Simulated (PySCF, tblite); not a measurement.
# 2-furoic acid (C₅H₄O₃): a rotation path, then NMR shifts on frames

Aim: move 2-furoic acid (C₅H₄O₃) (`O=C(O)c1ccco1`) away from its starting geometry and see how NMR shifts follow the geometry.

The runs use tblite 0.8.0 and PySCF 2.14.0, with density-fitted response routines of our own; the level of theory stands in each step. All values are computed, except where a source is named. Atoms count from 0, in the outputs and in this text.

## Step 1: The molecule as given

12 atoms, charge 0, multiplicity 1; geometry from: GFN2-xTB.

Bonds of the start (Å): O0–C1 1.21, C1–O2 1.34, C1–C3 1.46, C3–C4 1.38, C4–C5 1.41, C5–C6 1.37, C6–O7 1.33, O7–C3 1.35, O2–H8 0.97, C4–H9 1.07, C5–H10 1.07, C6–H11 1.07.

## Step 2: The rotation path with GFN2-xTB

The job: settings as JSON, then the geometry in Å.

```
{"job": {"kind": "neb", "xc": "GFN2-xTB", "basis": "xTB", "atoms": [7, 3, 1, 2], "turn": 180}, "charge": 0, "multiplicity": 1}
O      2.299993     1.229253    -0.425979
C      1.741592     0.213552    -0.090729
O      2.401278    -0.898007     0.262299
C      0.291563     0.058961    -0.024659
C     -0.694429     0.975662    -0.309606
C     -1.915249     0.314540    -0.082282
C     -1.584495    -0.948631     0.321746
O     -0.263635    -1.110654     0.359400
H      3.357043    -0.746071     0.202136
H     -0.539426     1.982571    -0.637053
H     -2.900383     0.715684    -0.200309
H     -2.192653    -1.787545     0.599009
```

Method: GFN2-xTB climbing-image nudged elastic band, gas phase.

Launch:

```
OMP_NUM_THREADS=1 python probes_run.py task.json out
```

The driver reads the jobs from task.json and runs them one after another.

Log:

```text
image   E - E0 / eV
  0      -0.0000
  1       0.0345
  2       0.1274
  3       0.2304
  4       0.2735
  5       0.2274
  6       0.1291
  7       0.0454
  8       0.0174
```

The final band, with the dihedral O7–C3–C1–O2:

```
image  dihedral (°)  energy (eV)  energy (kcal/mol)
    0             0        0.000                0.0
    1            22        0.035                0.8
    2            45        0.127                2.9
    3            68        0.230                5.3
    4            92        0.274                6.3
    5           116        0.227                5.2
    6           139        0.129                3.0
    7           161        0.045                1.0
    8           180        0.017                0.4
```

## Step 3: Nuclear shieldings: image 0, PBE0/pcSseg-1

The job: settings as JSON, then the geometry in Å.

```
{"job": {"kind": "nmr", "xc": "PBE0", "basis": "pcSseg-1", "pop": false}, "charge": 0, "multiplicity": 1}
O      2.300000     1.229300    -0.426000
C      1.741600     0.213600    -0.090700
O      2.401300    -0.898000     0.262300
C      0.291600     0.059000    -0.024700
C     -0.694400     0.975700    -0.309600
C     -1.915200     0.314500    -0.082300
C     -1.584500    -0.948600     0.321700
O     -0.263600    -1.110700     0.359400
H      3.357000    -0.746100     0.202100
H     -0.539400     1.982600    -0.637100
H     -2.900400     0.715700    -0.200300
H     -2.192700    -1.787500     0.599000
```

Method: GIAO PBE0/pcSseg-1 NMR shielding, non-relativistic, gas phase.

Log:

```text
coarse grid: 11168 points
cycle   1  E = -417.8481171991  dE =  1.836e+00  |g| = 9.733e-01  |ddm| = 3.415e+00
cycle   2  E = -417.4783075180  dE =  3.698e-01  |g| = 1.712e+00  |ddm| = 2.335e+00
cycle   3  E = -418.0058375065  dE = -5.275e-01  |g| = 3.142e-01  |ddm| = 1.737e+00
cycle   4  E = -418.0230650684  dE = -1.723e-02  |g| = 9.223e-02  |ddm| = 2.759e-01
cycle   5  E = -418.0244092474  dE = -1.344e-03  |g| = 2.351e-02  |ddm| = 6.649e-02
cycle   6  E = -418.0245089508  dE = -9.970e-05  |g| = 1.059e-02  |ddm| = 2.456e-02
cycle   7  E = -418.0245314141  dE = -2.246e-05  |g| = 3.001e-03  |ddm| = 9.986e-03
cycle   8  E = -418.0245332876  dE = -1.874e-06  |g| = 5.779e-04  |ddm| = 2.580e-03
final grid: 111152 points
cycle   9  E = -418.1017337147  dE = -1.186e-05  |g| = 1.423e-02  |ddm| = 2.844e-02
cycle  10  E = -418.1016625810  dE =  7.113e-05  |g| = 2.430e-02  |ddm| = 2.618e-02
cycle  11  E = -418.1017693376  dE = -1.068e-04  |g| = 2.281e-03  |ddm| = 1.781e-02
cycle  12  E = -418.1017703502  dE = -1.013e-06  |g| = 3.418e-04  |ddm| = 1.692e-03
cycle  13  E = -418.1017703653  dE = -1.512e-08  |g| = 1.780e-04  |ddm| = 3.580e-04
cycle  14  E = -418.1017703710  dE = -5.655e-09  |g| = 6.751e-05  |ddm| = 1.808e-04
cycle  15  E = -418.1017703719  dE = -8.870e-10  |g| = 1.426e-05  |ddm| = 6.184e-05
converged SCF energy = -418.1017703719

GIAO shielding tensors (ppm)
atom      isotropic    diamagn.    paramagn.     s11        s22        s33       span
  0 O      -65.382     402.166    -467.548   -253.247   -211.534    268.634    521.880
  1 C       24.167     243.853    -219.686    -73.534     69.352     76.681    150.215
  2 O      135.681     389.744    -254.063     -2.270    160.061    249.251    251.520
  3 C       36.864     254.652    -217.788    -28.592     43.696     95.488    124.080
  4 C       57.279     251.499    -194.220    -32.655     38.771    165.720    198.375
  5 C       67.853     256.693    -188.840    -17.751     59.382    161.929    179.680
  6 C       35.622     250.212    -214.590    -45.378     44.443    107.800    153.178
  7 O       27.998     395.920    -367.922   -136.368    -40.509    260.871    397.238
  8 H       25.545      28.532      -2.987     20.835     22.155     33.645     12.810
  9 H       23.930      32.324      -8.394     21.559     23.867     26.363      4.804
 10 H       24.874      30.843      -5.969     22.913     25.760     25.949      3.036
 11 H       24.090      29.446      -5.356     20.950     25.481     25.838      4.888
```

It took 52 s on 1 thread, shared host.

The references, computed at this level on geometries of the same kind, shield at (ppm): 1H TMS 31.72, 13C TMS 186.9, 17O H2O 336.1. Their shielding less the atom's gives the shift. The references are single molecules in the gas phase, so shifts against H2O, NH3, PH3, H3PO4 or CFCl3 are not on the usual liquid scales and can be off by tens of ppm. Each atom is listed at this fixed geometry, with no averaging over motion; a spectrum would average atoms that exchange fast.

```
atoms                                          environment  σ (ppm)  δ (ppm)
   C1                               carboxylic acid carbon     24.2    162.8
   C6                  aromatic CH next to the ring oxygen     35.6    151.3
   C3  substituted aromatic carbon next to the ring oxygen     36.9    150.1
   C4                                          aromatic CH     57.3    129.6
   C5                                          aromatic CH     67.9    119.1
   H9                           hydrogen on an aromatic CH    23.93     7.79
  H11   hydrogen on an aromatic CH next to the ring oxygen    24.09     7.63
  H10                           hydrogen on an aromatic CH    24.87     6.84
   H8                  hydrogen on an acid hydroxyl oxygen    25.55     6.17
   O0                                      carbonyl oxygen    -65.4    401.5
   O7                                 aromatic ring oxygen     28.0    308.1
   O2                                 acid hydroxyl oxygen    135.7    200.4
```

Ring of atoms C3, C4, C5, C6, O7: NICS(0) -11.8, NICS(1) -10.6, NICS(1)zz -26.6 ppm (means of both faces).

Orbitals, density, ELF and potential are computed afterwards from the orbital file.

Frontier orbitals at PBE0/pcSseg-1, with the share of their density that lies nearest to each atom:

```
orbital  energy (eV)                                                 lies on
   HOMO        -7.22  C3, C6 about 29 % each; C4, C5 about 11 % each; O0 8 %
   LUMO        -1.34            C1 19 %; C3, C4, C6 about 14 % each; O0 13 %
```

ELF in a plane through or near 12 of the atoms.

Ten even steps from '0' (0.00) to '9' (1.00):
```
0000000000000000000000000000
0000000000000000000000000000
0000000000000000000000000000
0000000000000000003300000000
0000000000000110049981000000
0000000255202761189996000000
0000012488503885389995000000
0000788747502787445630000000
0000899836412766435300000000
0000588577475251388522000000
0000000143486584625799820000
0000024678444673763999940000
0000048934710434475999920000
0000026888830499820267300000
0000003578720799930000000000
0000000022200599920000000000
0000000000000177300000000000
0000000000000000000000000000
0000000000000000000000000000
0000000000000000000000000000
```
The map spans 11.9 Å across and 9.4 Å up, centred on the molecule. Atoms in the plane (x, y in Å): O0 (-2.3, -1.3), C1 (-1.7, -0.2), O2 (-2.4, 0.9), C3 (-0.3, -0.1), C4 (0.7, -1.0), C5 (1.9, -0.3), C6 (1.6, 1.0), O7 (0.3, 1.2), H8 (-3.4, 0.8), H9 (0.5, -2.1), H10 (2.9, -0.7), H11 (2.2, 1.9).

On the surface of density 0.002 e/bohr³ the electrostatic potential runs from -1.62 V near O0 to 2.35 V near H8.

## Step 4: NMR shieldings: image 2, PBE0/pcSseg-1

The job: settings as JSON, then the geometry in Å.

```
{"job": {"kind": "nmr", "xc": "PBE0", "basis": "pcSseg-1", "pop": false}, "charge": 0, "multiplicity": 1}
O      2.316100     1.256500     0.391900
C      1.751200     0.232600     0.108600
O      2.394600    -0.881100    -0.257200
C      0.286300     0.070200     0.085200
C     -0.671800     0.909200    -0.422500
C     -1.908800     0.271300    -0.191500
C     -1.612000    -0.897000     0.446300
O     -0.291600    -1.034000     0.601400
H      3.353200    -0.729700    -0.251200
H     -0.498400     1.841600    -0.917800
H     -2.879400     0.633300    -0.460700
H     -2.238200    -1.673600     0.841500
```

Method: GIAO PBE0/pcSseg-1 NMR shielding, non-relativistic, gas phase.

Log:

```text
coarse grid: 11168 points
cycle   1  E = -417.8397252354  dE =  1.835e+00  |g| = 9.748e-01  |ddm| = 3.396e+00
cycle   2  E = -417.4702049639  dE =  3.695e-01  |g| = 1.720e+00  |ddm| = 2.067e+00
cycle   3  E = -417.9985784190  dE = -5.284e-01  |g| = 3.121e-01  |ddm| = 1.514e+00
cycle   4  E = -418.0155649089  dE = -1.699e-02  |g| = 9.323e-02  |ddm| = 2.600e-01
cycle   5  E = -418.0169604019  dE = -1.395e-03  |g| = 2.213e-02  |ddm| = 6.456e-02
cycle   6  E = -418.0170522089  dE = -9.181e-05  |g| = 9.377e-03  |ddm| = 2.339e-02
cycle   7  E = -418.0170694119  dE = -1.720e-05  |g| = 3.033e-03  |ddm| = 8.993e-03
cycle   8  E = -418.0170713295  dE = -1.918e-06  |g| = 6.387e-04  |ddm| = 2.561e-03
final grid: 111152 points
cycle   9  E = -418.0945231434  dE = -1.363e-05  |g| = 1.378e-02  |ddm| = 2.800e-02
cycle  10  E = -418.0944603824  dE =  6.276e-05  |g| = 2.318e-02  |ddm| = 2.333e-02
cycle  11  E = -418.0945561506  dE = -9.577e-05  |g| = 2.403e-03  |ddm| = 1.564e-02
cycle  12  E = -418.0945572790  dE = -1.128e-06  |g| = 3.553e-04  |ddm| = 1.739e-03
cycle  13  E = -418.0945572960  dE = -1.695e-08  |g| = 1.816e-04  |ddm| = 3.652e-04
cycle  14  E = -418.0945573018  dE = -5.836e-09  |g| = 6.674e-05  |ddm| = 1.726e-04
cycle  15  E = -418.0945573027  dE = -8.799e-10  |g| = 1.431e-05  |ddm| = 5.931e-05
converged SCF energy = -418.0945573027

GIAO shielding tensors (ppm)
atom      isotropic    diamagn.    paramagn.     s11        s22        s33       span
  0 O     -106.903     401.302    -508.204   -341.678   -238.300    259.271    600.949
  1 C       20.872     244.769    -223.897    -81.806     65.169     79.253    161.058
  2 O      124.786     390.081    -265.295    -21.226    154.941    240.644    261.870
  3 C       35.594     254.914    -219.320    -37.689     39.309    105.161    142.850
  4 C       62.744     251.860    -189.117    -24.135     49.180    163.186    187.321
  5 C       68.807     256.347    -187.540    -18.029     62.107    162.342    180.371
  6 C       38.097     250.392    -212.295    -42.052     47.541    108.802    150.854
  7 O       30.219     395.916    -365.697   -124.241    -40.520    255.418    379.659
  8 H       25.237      28.627      -3.391     19.810     22.480     33.420     13.611
  9 H       24.460      32.202      -7.742     22.399     24.283     26.696      4.297
 10 H       24.917      30.815      -5.898     23.062     25.642     26.046      2.984
 11 H       24.134      29.400      -5.267     21.099     25.349     25.953      4.854
```

Run time: 34 s. Hardware: 1 thread, shared host.

In short: δ C1 166.1, C3 151.3, C6 148.8, C4 124.2, H11 7.58, H9 7.26 ppm.

[end of part 1 of 2]
